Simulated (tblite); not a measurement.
# GFN1-xTB run of CH2BClO (SMILES ClB1CO1)

Wanted: a geometry optimisation of CH2BClO. 

The results are computed with tblite 0.8.0.

32 further runs of the same task are left out: 32 set aside as unsound or not needed.

## Step 1: The system as given

CH2BClO has 6 atoms, charge 0, and is taken as a singlet. SMILES: `ClB1CO1`. Geometry: relaxed at GFN2-xTB. The run starts from this shape.

Bond lengths: Cl1–B2 1.679 Å, B2–C3 1.515 Å, B2–O4 1.324 Å, C3–O4 1.482 Å, C3–H5 1.082 Å, C3–H6 1.082 Å. Angles: Cl1–B2–C3 156.1°, Cl1–B2–O4 141.4°, C3–B2–O4 62.5°, B2–C3–O4 52.4°, B2–O4–C3 65.1°, B2–C3–H5 122.8°, B2–C3–H6 122.9°, O4–C3–H5 111.8°, O4–C3–H6 111.8°, H5–C3–H6 113.9°.

## Step 2: A structure relaxation at GFN1-xTB

Input file input.xyz:

```xyz
6
start geometry
Cl    -0.695950    -2.257690     0.648640
B     -0.353140    -0.715430     0.081350
C      0.389740     0.603370     0.016280
O     -0.763890     0.174810    -0.808990
H      1.280120     0.745870    -0.581120
H      0.143120     1.449080     0.643840
```

Input file xtb_job.py:

```python
import json
import numpy as np
from tblite.interface import Calculator
from tblite.interface import symbols_to_numbers
from scipy.optimize import minimize

symbols = list(map(str, np.loadtxt("input.xyz", skiprows=2, usecols=0, dtype=str, ndmin=1)))
numbers = np.array(symbols_to_numbers(symbols))
positions = np.loadtxt("input.xyz", skiprows=2, usecols=(1, 2, 3), ndmin=2) / 0.529177210903

xtb = Calculator("GFN1-xTB", numbers, positions, charge=0, uhf=0)
xtb.set("verbosity", 0)
xtb.set("accuracy", 0.01)
last, frames, energies, grads = [None], [], [], []

def fun(x):
    xtb.update(x.reshape(-1, 3))
    last[0] = xtb.singlepoint(last[0])
    return float(last[0].get('energy')), last[0].get('gradient').ravel()

def show(x):
    e, g = fun(x)
    frames.append(x.reshape(-1, 3).tolist())
    energies.append(e)
    grads.append(g.reshape(-1, 3).tolist())
    print(f"{len(energies) - 1:4d} {e:16.9f} {np.abs(g).max():12.3e} {np.linalg.norm(g):12.3e}")

print("step      energy/Eh       max grad     grad norm")
show(positions.ravel())
opt = minimize(fun, positions.ravel(), jac=True, method="BFGS", callback=show, options={"gtol": 3e-05, "maxiter": 500})
print("converged:", opt.success, "-", opt.message)
fun(opt.x)
sp = last[0]
final = opt.x.reshape(-1, 3)
print("final geometry (angstrom)")
for s, p in zip(symbols, final * 0.529177210903):
    print(f"{s:<2} {p[0]:12.6f} {p[1]:12.6f} {p[2]:12.6f}")
print(f"E(total): {sp.get('energy') * 2625.4996:.8f} kJ/mol")
eps = np.atleast_2d(sp.get("orbital-energies")) * 27.211386
occ = np.atleast_2d(sp.get("orbital-occupations"))
filled = occ.sum(axis=0) if eps.shape[0] == 1 else occ[0]
homo = np.nonzero(filled > 0.5)[0].max()
print(f"HOMO {eps[0, homo]:.4f} eV")
if homo + 1 < eps.shape[1]:
    print(f"LUMO {eps[0, homo + 1]:.4f} eV, gap {eps[0, homo + 1] - eps[0, homo]:.4f} eV")
mu = sp.get("dipole") * 2.541746
print(f"dipole: {np.linalg.norm(mu):.4f} D, components " + " ".join(f"{c:.4f}" for c in mu))
q = sp.get("charges")
print("Charges:", " ".join(f"{s}{i + 1}={c:+.4f}" for i, (s, c) in enumerate(zip(symbols, q))))
out = {k: np.asarray(sp.get(k)).tolist() for k in ("energy", "gradient", "charges", "dipole", "orbital-energies", "orbital-occupations")}
out.update(symbols=symbols, positions=(positions * 0.529177210903).tolist(), final=final.tolist(), frames=frames, step_energies=energies, grads=grads, success=bool(opt.success))
json.dump(out, open("results.json", "w"))
```

Started as:

```bash
python xtb_job.py
```

Output:

```text
step      energy/Eh       max grad     grad norm
   0    -13.573700225    1.618e-02    3.193e-02
   1    -13.574395905    7.600e-03    1.223e-02
   2    -13.574531274    2.336e-03    3.469e-03
   3    -13.574543228    1.155e-03    2.480e-03
   4    -13.574553145    5.132e-04    9.993e-04
   5    -13.574554098    2.188e-04    4.820e-04
   6    -13.574554350    1.629e-04    2.919e-04
   7    -13.574554473    1.274e-04    2.907e-04
   8    -13.574554664    1.205e-04    3.168e-04
   9    -13.574554859    1.130e-04    2.840e-04
  10    -13.574554941    7.329e-05    1.817e-04
  11    -13.574554982    5.967e-05    1.253e-04
  12    -13.574555008    4.984e-05    1.301e-04
  13    -13.574555041    5.558e-05    1.402e-04
  14    -13.574555069    4.943e-05    1.154e-04
  15    -13.574555085    3.320e-05    7.019e-05
  16    -13.574555091    2.419e-05    4.190e-05
converged: True - Optimization terminated successfully.
final geometry (angstrom)
Cl    -0.701830    -2.278583     0.655003
B     -0.345480    -0.708713     0.085692
C      0.391884     0.602524     0.018293
O     -0.771047     0.182662    -0.820422
H      1.283904     0.748535    -0.584041
H      0.142569     1.453586     0.645475
E(total): -35639.98896253 kJ/mol
HOMO -12.0688 eV
LUMO -6.3278 eV, gap 5.7410 eV
dipole: 1.9198 D, components 1.4535 0.1913 1.2395
Charges: Cl1=-0.1239 B2=+0.4647 C3=+0.0488 O4=-0.4553 H5=+0.0328 H6=+0.0328
```

It took 0.54 s on 1 thread of Arm Neoverse V1, shared host; peak memory 0.087 GiB.

Step by step:

```csv
step,energy from the first frame kept (eV),largest force (eV/Å)
0,0.0000,1.0054
1,-0.0189,0.4248
2,-0.0226,0.1303
3,-0.0229,0.0654
4,-0.0232,0.0317
5,-0.0232,0.0138
6,-0.0232,0.0084
7,-0.0232,0.0073
8,-0.0233,0.0078
9,-0.0233,0.0076
10,-0.0233,0.0043
11,-0.0233,0.0034
12,-0.0233,0.0035
13,-0.0233,0.0040
14,-0.0233,0.0035
15,-0.0233,0.0021
16,-0.0233,0.0015
```

After the run. Bond lengths: Cl1–B2 1.708 Å, B2–C3 1.506 Å, B2–O4 1.340 Å, C3–O4 1.494 Å, C3–H5 1.086 Å, C3–H6 1.086 Å. Angles: Cl1–B2–C3 156.6°, Cl1–B2–O4 140.4°, C3–B2–O4 63.0°, B2–C3–O4 53.1°, B2–O4–C3 63.9°, B2–C3–H5 123.0°, B2–C3–H6 123.0°, O4–C3–H5 111.5°, O4–C3–H6 111.4°, H5–C3–H6 113.8°.

## Step 3: Outcome

At GFN1-xTB:

| quantity | value |
| --- | --- |
| total energy at the end | -13.57456 Eh |
| dipole moment | 1.92 D |
| HOMO energy | -12.07 eV |
| LUMO energy | -6.33 eV |
| HOMO–LUMO gap | 5.74 eV |

**Reading.** At the final geometry: Bond lengths: Cl1–B2 1.708 Å, B2–C3 1.506 Å, B2–O4 1.340 Å, C3–O4 1.494 Å, C3–H5 1.086 Å, C3–H6 1.086 Å. Angles: Cl1–B2–C3 156.6°, Cl1–B2–O4 140.4°, C3–B2–O4 63.0°, B2–C3–O4 53.1°, B2–O4–C3 63.9°, B2–C3–H5 123.0°, B2–C3–H6 123.0°, O4–C3–H5 111.5°, O4–C3–H6 111.4°, H5–C3–H6 113.8°. The optimisation took 16 steps and changed the energy by -0.023 eV. Mulliken charges run from -0.46 on O4 to +0.46 on B2.
